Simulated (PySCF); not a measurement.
**3-chlorobenzylamine: a tour of settings**

Which settings matter for 3-chlorobenzylamine (`NCc1cccc(Cl)c1`), and how do bad ones show?

Computed with PySCF 2.14.0, with density-fitted response routines of our own, on a single molecule in the gas phase. Atoms count from 0, in the outputs and in this text.

1 further run of the same task is left out (it didn't finish). Runs told in other sessions of the task aren't counted.

### 1 The molecule as given

17 atoms, charge 0, multiplicity 1; geometry from: GFN2-xTB.

Bonds of the start (Å): N0–C1 1.46, C1–C2 1.51, C2–C3 1.39, C3–C4 1.38, C4–C5 1.38, C5–C6 1.39, C6–Cl7 1.73, C6–C8 1.38, C8–C2 1.39, N0–H9 1.01, N0–H10 1.02, C1–H11 1.09, C1–H12 1.09, C3–H13 1.08, C4–H14 1.08, C5–H15 1.08, C8–H16 1.08.

### 2 Ultraviolet spectrum: mPW1PW91/def2-SVPD

The job: settings as JSON, then the geometry in Å.

```
{"job": {"kind": "uv", "xc": "mPW1PW91", "basis": "def2-SVPD", "nstates": 25, "ntriplets": 5, "tda": true}, "charge": 0, "multiplicity": 1}
N     -2.686795    -0.065767     0.565158
C     -1.797718    -0.075077    -0.590076
C     -0.337867     0.005217    -0.210597
C      0.286228     1.236699    -0.049050
C      1.602064     1.308350     0.372516
C      2.315649     0.154110     0.644948
C      1.689738    -1.071929     0.490367
Cl     2.567142    -2.525241     0.829343
C      0.374136    -1.154772     0.068417
H     -2.480768    -0.855010     1.169202
H     -2.542887     0.779582     1.108221
H     -2.069671     0.775932    -1.220001
H     -1.993369    -0.994958    -1.146680
H     -0.261287     2.144119    -0.260365
H      2.079464     2.269632     0.490141
H      3.342786     0.201946     0.969905
H     -0.093844    -2.120802    -0.048079
```

Level: TDA mPW1PW91/def2-SVPD, vertical, gas phase, core orbitals frozen in the response.

Launch:

```
$ OMP_NUM_THREADS=1 python probes_run.py task.json out
```

This one command runs all jobs of the session in turn.

Output:

```text
coarse grid: 15248 points
cycle   1  E = -785.9648796638  dE =  1.416e+00  |g| = 4.245e-01  |ddm| = 1.345e+01
cycle   2  E = -785.9483968839  dE =  1.648e-02  |g| = 5.150e-01  |ddm| = 4.093e+00
cycle   3  E = -786.0101618784  dE = -6.176e-02  |g| = 9.184e-02  |ddm| = 2.574e+00
cycle   4  E = -786.0120709417  dE = -1.909e-03  |g| = 4.286e-02  |ddm| = 5.040e-01
cycle   5  E = -786.0125427167  dE = -4.718e-04  |g| = 1.271e-02  |ddm| = 1.919e-01
cycle   6  E = -786.0125811927  dE = -3.848e-05  |g| = 2.506e-03  |ddm| = 5.010e-02
cycle   7  E = -786.0125825306  dE = -1.338e-06  |g| = 8.816e-04  |ddm| = 1.209e-02
final grid: 144176 points
cycle   8  E = -786.1026659744  dE = -4.056e-05  |g| = 5.722e-03  |ddm| = 3.201e-01
cycle   9  E = -786.1026626850  dE =  3.289e-06  |g| = 6.760e-03  |ddm| = 5.577e-02
cycle  10  E = -786.1026748572  dE = -1.217e-05  |g| = 8.546e-04  |ddm| = 2.616e-02
cycle  11  E = -786.1026750402  dE = -1.830e-07  |g| = 2.922e-04  |ddm| = 3.427e-03
cycle  12  E = -786.1026750617  dE = -2.148e-08  |g| = 1.039e-04  |ddm| = 1.271e-03
cycle  13  E = -786.1026750645  dE = -2.805e-09  |g| = 2.155e-05  |ddm| = 4.000e-04
cycle  14  E = -786.1026750646  dE = -9.845e-11  |g| = 7.677e-06  |ddm| = 1.151e-04
converged SCF energy = -786.1026750646

Static polarisability (au): isotropic 103.446, principal 68.737 108.715 132.885

Singlet excitations
state   eV       nm        f      main configurations
  1   5.1599    240.3   0.00457   H->L 0.66, H-1->L+1 0.23
  2   5.4625    227.0   0.08509   H->L+1 0.70, H-1->L+1 0.09
  3   5.6716    218.6   0.01089   H-1->L 0.32, H-2->L 0.26, H->L 0.13
  4   6.1344    202.1   0.10845   H-1->L+1 0.35, H-1->L 0.28, H-2->L+1 0.16
  5   6.3548    195.1   0.01661   H->L+2 0.80
  6   6.5098    190.5   0.00494   H-1->L+2 0.47, H->L+3 0.39
  7   6.7963    182.4   0.00378   H-1->L+2 0.36, H->L+3 0.35, H->L+2 0.10
  8   6.9639    178.0   0.01073   H-1->L+3 0.64, H->L+4 0.14
  9   7.0096    176.9   0.25997   H-2->L+1 0.17, H-3->L 0.16, H-1->L 0.14
 10   7.0725    175.3   0.41685   H-2->L+1 0.23, H-2->L 0.13, H-2->L+2 0.10
 11   7.1068    174.5   0.06805   H-3->L+1 0.32, H-3->L 0.32, H->L+4 0.09
 12   7.1888    172.5   0.18128   H->L+4 0.29, H->L+5 0.25, H-2->L 0.11
 13   7.2566    170.9   0.00911   H-3->L 0.26, H-3->L+1 0.25, H->L+5 0.16
 14   7.2924    170.0   0.14871   H-3->L+1 0.17, H-3->L 0.16, H->L+5 0.15
 15   7.3889    167.8   0.01115   H->L+6 0.78
 16   7.4144    167.2   0.10048   H-2->L+2 0.39, H->L+5 0.15, H->L+4 0.12
 17   7.5035    165.2   0.00980   H-1->L+4 0.60, H-1->L+5 0.29
 18   7.5853    163.5   0.02523   H-2->L+3 0.39, H-1->L+5 0.33, H-1->L+4 0.12
 19   7.6996    161.0   0.01156   H-2->L+3 0.42, H-1->L+5 0.28, H-1->L+4 0.12
 20   7.9251    156.4   0.00560   H-5->L+1 0.20, H-1->L+6 0.18, H->L+8 0.14
 21   7.9461    156.0   0.01356   H-2->L+4 0.28, H->L+7 0.28, H-5->L 0.13
 22   7.9660    155.6   0.01022   H-5->L+1 0.37, H-2->L+4 0.23, H-5->L 0.15
 23   7.9936    155.1   0.00772   H-1->L+6 0.54, H->L+8 0.20, H->L+7 0.09
 24   8.0075    154.8   0.00269   H-5->L 0.56, H-5->L+1 0.29
 25   8.0535    154.0   0.01742   H->L+7 0.30, H->L+8 0.26, H-2->L+5 0.24

Triplet excitations (Tamm-Dancoff, eV): 3.9521 4.5166 4.6004 4.9844 5.3665
```

Wall time 59 s (1 thread of Arm Neoverse V2, shared host); peak memory 0.99 GiB.

The orbitals next to the gap, with their largest atomic shares:

```csv
orbital,eV,atoms
HOMO−3,-9.07,"Cl7 79 %, C6 9 %"
HOMO−2,-7.86,"C2 16 %, C5 16 %, C4 15 %"
HOMO−1,-7.35,"Cl7 21 %, C6 16 %, C8 14 %"
HOMO,-6.97,"N0 44 %, C2 11 %, C5 9 %"
LUMO,-0.68,"C4 22 %, C8 21 %, C6 13 %"
LUMO+1,-0.64,"C2 19 %, C5 19 %, C6 16 %"
LUMO+2,0.49,"Cl7 28 %, C6 8 %, C4 7 %"
```

With each of the 25 states as a Gaussian band of 0.4 eV half-width at 1/e, the curve within the window shown has maxima at 221 nm (ε 4,300), 173 nm (ε 45,000) L/(mol cm). Beyond the last state computed it falls off for lack of states. The curve at chosen wavelengths:

(nm, ε (L/mol/cm)): (148, 1109), (153, 3126), (158, 7233), (163, 18076), (168, 35151), (173, 45207), (178, 38306), (182, 25709), (187, 12554), (192, 6753), (197, 5592), (202, 5466), (207, 5008), (212, 4483), (217, 4291), (222, 4299), (227, 4120), (232, 3561), (237, 2731), (241, 2033), (246, 1281), (251, 739), (256, 396), (261, 200), (266, 96), (271, 44)

Further results of this job:

```csv
property,computed
dipole moment (D),1.58
polarisability (Å³),15.33
HOMO–LUMO gap (eV),6.29
−ε(HOMO) (eV),6.97
```

### 3 Ultraviolet spectrum: HCTH407/pcSseg-1

The job, as its differences from that of step 2:

```diff
@@ -1,2 +1,2 @@
-{"job": {"kind": "uv", "xc": "mPW1PW91", "basis": "def2-SVPD", "nstates": 25, "ntriplets": 5, "tda": true}, "charge": 0, "multiplicity": 1}
+{"job": {"kind": "uv", "xc": "HCTH407", "basis": "pcSseg-1", "nstates": 6, "ntriplets": 5, "tda": false, "scf": {"diis": false, "max_cycle": 62}}, "charge": 0, "multiplicity": 1}
 N     -2.686795    -0.065767     0.565158
```

With the program's defaults for keys left out, this is: TDDFT HCTH407/pcSseg-1, vertical, gas phase, core orbitals frozen in the response.

Output:

```text
final grid: 144176 points
cycle   1  E = -786.3838070278  dE =  1.166e+00  |g| = 5.974e-01  |ddm| = 4.262e+00
cycle   2  E = -786.2743035985  dE =  1.095e-01  |g| = 8.973e-01  |ddm| = 1.688e+00
cycle   3  E = -785.8767850878  dE =  3.975e-01  |g| = 1.560e+00  |ddm| = 2.416e+00
cycle   4  E = -780.4908565069  dE =  5.386e+00  |g| = 3.987e+00  |ddm| = 8.599e+00
cycle   5  E = -701.6917755257  dE =  7.880e+01  |g| = 1.186e+01  |ddm| = 3.068e+01
cycle   6  E = -575.6055433391  dE =  1.261e+02  |g| = 2.004e+01  |ddm| = 6.189e+01
cycle   7  E = -295.3197708515  dE =  2.803e+02  |g| = 2.649e+01  |ddm| = 6.459e+01
cycle   8  E = -226.0228500741  dE =  6.930e+01  |g| = 3.532e+01  |ddm| = 9.824e+01
cycle   9  E = -149.4921541333  dE =  7.653e+01  |g| = 2.916e+01  |ddm| = 9.512e+01
cycle  10  E = -224.6706759088  dE = -7.518e+01  |g| = 3.524e+01  |ddm| = 6.461e+01
[... 42 cycles left out ...]
cycle  53  E = -148.9719295559  dE =  7.576e+01  |g| = 2.916e+01  |ddm| = 6.464e+01
cycle  54  E = -224.7295888626  dE = -7.576e+01  |g| = 3.524e+01  |ddm| = 6.464e+01
cycle  55  E = -148.9719295559  dE =  7.576e+01  |g| = 2.916e+01  |ddm| = 6.464e+01
cycle  56  E = -224.7295888626  dE = -7.576e+01  |g| = 3.524e+01  |ddm| = 6.464e+01
cycle  57  E = -148.9719295559  dE =  7.576e+01  |g| = 2.916e+01  |ddm| = 6.464e+01
cycle  58  E = -224.7295888626  dE = -7.576e+01  |g| = 3.524e+01  |ddm| = 6.464e+01
cycle  59  E = -148.9719295559  dE =  7.576e+01  |g| = 2.916e+01  |ddm| = 6.464e+01
cycle  60  E = -224.7295888626  dE = -7.576e+01  |g| = 3.524e+01  |ddm| = 6.464e+01
cycle  61  E = -148.9719295559  dE =  7.576e+01  |g| = 2.916e+01  |ddm| = 6.464e+01
cycle  62  E = -224.7295888626  dE = -7.576e+01  |g| = 3.524e+01  |ddm| = 6.464e+01
SCF not converged, last energy = -224.7295888626
```

Run time: 2 min. Hardware: 1 thread of Arm Neoverse V2, shared host; peak memory 0.84 GiB.

Diagnosis: The SCF swings between two densities 75.76 Eh apart: plain iteration without DIIS overshoots. Cure: turn DIIS on. Numbers printed on the way are no properties of the molecule.

### 4 Excited states and response: wB97X-D/ANO-RCC-VDZP

The job, as its differences from that of step 3:

```diff
@@ -1,2 +1,2 @@
-{"job": {"kind": "uv", "xc": "HCTH407", "basis": "pcSseg-1", "nstates": 6, "ntriplets": 5, "tda": false, "scf": {"diis": false, "max_cycle": 62}}, "charge": 0, "multiplicity": 1}
+{"job": {"kind": "uv", "xc": "wB97X-D", "basis": "ANO-RCC-VDZP", "nstates": 3, "ntriplets": 5, "tda": true, "scf": {"conv": 1e-08}}, "charge": 0, "multiplicity": 1}
 N     -2.686795    -0.065767     0.565158
```

With the program's defaults for keys left out, this is: TDA wB97X-D/ANO-RCC-VDZP, vertical, gas phase, core orbitals frozen in the response.

Output:

```text
final grid: 144176 points
cycle   1  E = -786.0689496767  dE =  1.883e+00  |g| = 4.293e-01  |ddm| = 5.915e+00
cycle   2  E = -786.0880320566  dE = -1.908e-02  |g| = 3.831e-01  |ddm| = 7.443e-01
cycle   3  E = -786.1200150511  dE = -3.198e-02  |g| = 6.084e-02  |ddm| = 3.430e-01
cycle   4  E = -786.1209179412  dE = -9.029e-04  |g| = 2.788e-02  |ddm| = 9.168e-02
cycle   5  E = -786.1211175134  dE = -1.996e-04  |g| = 7.806e-03  |ddm| = 3.211e-02
cycle   6  E = -786.1211331827  dE = -1.567e-05  |g| = 1.682e-03  |ddm| = 9.329e-03
cycle   7  E = -786.1211341596  dE = -9.769e-07  |g| = 5.715e-04  |ddm| = 3.120e-03
cycle   8  E = -786.1211342975  dE = -1.379e-07  |g| = 2.419e-04  |ddm| = 1.254e-03
cycle   9  E = -786.1211343207  dE = -2.322e-08  |g| = 6.696e-05  |ddm| = 5.080e-04
cycle  10  E = -786.1211343231  dE = -2.352e-09  |g| = 3.304e-05  |ddm| = 1.964e-04
converged SCF energy = -786.1211343231

Static polarisability (au): isotropic 90.834, principal 54.042 97.977 120.483

Singlet excitations
state   eV       nm        f      main configurations
  1   5.4345    228.1   0.00288   H->L+1 0.29, H-1->L+1 0.23, H-2->L 0.17
  2   6.0572    204.7   0.10032   H->L+1 0.38, H->L 0.29, H-1->L+1 0.14
  3   6.3189    196.2   0.04404   H->L+2 0.32, H-1->L 0.20, H->L+3 0.10

Triplet excitations (Tamm-Dancoff, eV): 4.1471 4.7403 4.8181 5.2019 5.9074
```

It took 38 s on 1 thread of Arm Neoverse V2, shared host; peak memory 1 GiB.

Key values: HOMO -8.57 eV, LUMO 1.36 eV; lowest singlet 5.43 eV.

### 5 Nuclear shieldings: B97-2/pcSseg-1

The job, as its differences from that of step 4:

```diff
@@ -1,2 +1,2 @@
-{"job": {"kind": "uv", "xc": "wB97X-D", "basis": "ANO-RCC-VDZP", "nstates": 3, "ntriplets": 5, "tda": true, "scf": {"conv": 1e-08}}, "charge": 0, "multiplicity": 1}
+{"job": {"kind": "nmr", "xc": "B97-2", "basis": "pcSseg-1", "pop": true, "scf": {"guess": "atom", "aux": "def2-universal-jkfit"}}, "charge": 0, "multiplicity": 1}
 N     -2.686795    -0.065767     0.565158
```

With the program's defaults for keys left out, this is: GIAO B97-2/pcSseg-1 NMR shielding, non-relativistic, gas phase.

Output:

```text
final grid: 144176 points
cycle   1  E = -785.9231499888  dE =  3.022e+00  |g| = 1.313e+00  |ddm| = 4.603e+00
cycle   2  E = -785.7095636018  dE =  2.136e-01  |g| = 1.585e+00  |ddm| = 3.231e+00
cycle   3  E = -786.3617201210  dE = -6.522e-01  |g| = 1.533e-01  |ddm| = 2.083e+00
cycle   4  E = -786.3646218876  dE = -2.902e-03  |g| = 1.048e-01  |ddm| = 2.819e-01
cycle   5  E = -786.3673527708  dE = -2.731e-03  |g| = 3.575e-02  |ddm| = 1.418e-01
cycle   6  E = -786.3676704719  dE = -3.177e-04  |g| = 6.637e-03  |ddm| = 4.144e-02
cycle   7  E = -786.3676796996  dE = -9.228e-06  |g| = 1.764e-03  |ddm| = 6.275e-03
cycle   8  E = -786.3676803777  dE = -6.782e-07  |g| = 6.453e-04  |ddm| = 2.467e-03
cycle   9  E = -786.3676804708  dE = -9.302e-08  |g| = 2.626e-04  |ddm| = 8.817e-04
cycle  10  E = -786.3676804888  dE = -1.805e-08  |g| = 4.671e-05  |ddm| = 3.049e-04
cycle  11  E = -786.3676804892  dE = -4.216e-10  |g| = 2.873e-05  |ddm| = 6.972e-05
converged SCF energy = -786.3676804892

GIAO shielding tensors (ppm)
atom      isotropic    diamagn.    paramagn.     s11        s22        s33       span
  0 N      204.191     317.088    -112.896    181.939    204.321    226.315     44.376
  1 C      132.408     242.104    -109.696    117.070    129.397    150.757     33.687
  2 C       34.324     261.667    -227.342    -52.635    -14.214    169.822    222.457
  3 C       59.083     252.164    -193.081    -39.849     49.324    167.773    207.622
  4 C       53.186     254.850    -201.664    -52.530     39.778    172.311    224.841
  5 C       56.616     249.813    -193.196    -38.325     49.205    158.969    197.294
  6 C       42.292     255.235    -212.943    -52.977     56.481    123.373    176.350
  7 Cl     712.570    1146.111    -433.541    544.733    585.060   1007.918    463.185
  8 C       55.895     249.970    -194.075    -33.749     53.841    147.594    181.342
  9 H       31.073      32.126      -1.053     24.820     30.192     38.208     13.388
 10 H       31.116      32.164      -1.047     25.044     29.953     38.352     13.309
 11 H       28.032      29.653      -1.621     23.848     27.694     32.554      8.705
 12 H       28.054      29.596      -1.542     23.895     27.995     32.271      8.376
 13 H       24.627      33.491      -8.864     21.275     24.063     28.544      7.269
 14 H       24.313      30.376      -6.062     20.902     25.117     26.921      6.019
 15 H       24.425      30.396      -5.971     20.254     24.159     28.862      8.608
 16 H       24.471      32.890      -8.419     20.065     22.755     30.594     10.529
```

It took 28 s on 1 thread of Arm Neoverse V2, shared host; peak memory 1.1 GiB.

Shifts follow as δ = σ(reference) − σ, with reference shieldings (ppm) from runs at the same level and on the same kind of geometry: 1H TMS 31.82, 13C TMS 186.2, 15N NH3 265.0. The references are single molecules in the gas phase, so shifts against H2O, NH3, PH3, H3PO4 or CFCl3 are not on the usual liquid scales and can be off by tens of ppm. Atoms listed in one row are averaged.

```csv
atoms,environment,σ (ppm),δ (ppm)
C2,substituted aromatic carbon,34.3,151.9
C6,aromatic carbon bearing chlorine,42.3,143.9
C4,aromatic CH,53.2,133.0
C8,aromatic CH,55.9,130.3
C5,aromatic CH,56.6,129.6
C3,aromatic CH,59.1,127.1
C1,"sp3 CH2 bonded to N, on an aromatic ring",132.4,53.8
H14,hydrogen on an aromatic CH,24.31,7.51
H15,hydrogen on an aromatic CH,24.42,7.40
H16,hydrogen on an aromatic CH,24.47,7.35
H13,hydrogen on an aromatic CH,24.63,7.19
"H11, H12","hydrogen on an sp3 CH2 bonded to N, on an aromatic ring",28.04,3.78
"H9, H10",hydrogen on an amine nitrogen,31.09,0.73
N0,amine nitrogen,204.2,60.8
Cl7,chlorine bonded to C,713,–
```

The run also stored atomic charges by several schemes (e):

```csv
atoms,Mulliken,IAO,Hirshfeld,ESP fit
N0,-0.43,-0.56,-0.24,-0.97
C1,0.08,-0.14,-0.02,0.34
C2,-0.28,0.00,0.00,-0.28
C3,-0.01,-0.17,-0.05,-0.05
C4,-0.06,-0.14,-0.04,-0.29
C5,0.06,-0.17,-0.06,0.12
C6,-0.22,0.00,0.02,-0.17
Cl7,-0.10,-0.04,-0.04,-0.08
C8,0.13,-0.17,-0.06,0.05
```

Mayer bond orders: N0–C1 1.04, C1–C2 1.03, C2–C3 1.39, C3–C4 1.44, C4–C5 1.43, C5–C6 1.36, C6–Cl7 1.07, C6–C8 1.35, C8–C2 1.37.

Ring of atoms C2, C3, C4, C5, C6, C8: NICS(0) -9.1, NICS(1) -10.9, NICS(1)zz -26.7 ppm (means of both faces).

(Part 1 of 2 ends here.)
